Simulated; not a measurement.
# NiSe: the cost of one run

Program: an electronic-structure code. Level of theory: DFT PBE, scalar-relativistic, plane waves, PAW. These are calculated values, not measurements.

21 further runs of the same task are left out: 1 for a known fault of the program, 1 that didn't finish, 19 set aside as unsound or not needed.

## (1) Starting point

It takes space group P6_3/mmc (No. 194, hexagonal). Conventional cell: a = 3.702 Å, b = 3.702 Å, c = 5.216 Å, α = 90.00°, β = 90.00°, γ = 120.00°. Ni (site symmetry -3m) is surrounded by 6 Se at 2.50 Å and 2 Ni at 2.61 Å. Around Se (site symmetry -6m2) lie 6 Ni at 2.50 Å.

Structure file:

```cif
data_structure
_symmetry_space_group_name_H-M 'P 1'
_symmetry_Int_Tables_number 1
_cell_length_a 3.7025
_cell_length_b 3.7025
_cell_length_c 5.2165
_cell_angle_alpha 90.000
_cell_angle_beta 90.000
_cell_angle_gamma 120.000
_cell_volume 61.93
loop_
_atom_site_label
_atom_site_type_symbol
_atom_site_fract_x
_atom_site_fract_y
_atom_site_fract_z
_atom_site_occupancy
Ni1 Ni 0.00000 0.00000 0.00000 1
Ni2 Ni 0.00000 0.00000 0.50000 1
Se1 Se 0.33333 0.66667 0.25000 1
Se2 Se 0.66667 0.33333 0.75000 1
```

It is the result of an earlier relaxation at this level (volume 15.48 Å³/atom; gap on the mesh: none (metal)).

## (2) What is varied

The energy is mapped over volume and a fixed ferromagnetic moment.

The axes are (1) volume per atom: 7 values from 13.62 to 17.34 Å³; (2) total spin moment of the cell, held fixed: 9 values from 0.00 to 2.00 μB.

Nothing else is relaxed (shape and fractional coordinates fixed). Points are written as (first, second).

## (3) Grid point (16.10 Å³, 0.00 μB)

The input, input.yaml:

```yaml
crystal:
  lattice:
    - [3.7511572429, 0.0, 0.0]
    - [-1.8755786215, 3.2485974659, 0.0]
    - [0.0, 0.0, 5.2850812782]
  atoms:
    - { symbol: Ni, position: [0.0, 0.0, 0.0] }
    - { symbol: Ni, position: [0.0, 0.0, 0.5] }
    - { symbol: Se, position: [0.3333333333, 0.6666666667, 0.25] }
    - { symbol: Se, position: [0.6666666667, 0.3333333333, 0.75] }
basis:
  ecutwfc: 520.0
kpoints:
  mp_grid: { grid: [15, 15, 8] }
hamiltonian:
  xc: pbe
scf:
  occupations: { method: gaussian, width: 0.15 }
  lower_state_search: "off"
output:
  forces: true
  stress: true
  eigenvalues: true
```

Started as:

```
> dft run input.yaml --threads 4 --pin off --max-ram 8192MiB --backend cpu --events-out ev --progress --plain --runs-dir out
```

**Question.** How long does this run take on 4 threads of Arm Neoverse V1, shared host, and how much memory does it need?

About 6 s, with a peak of 0.64 GiB.
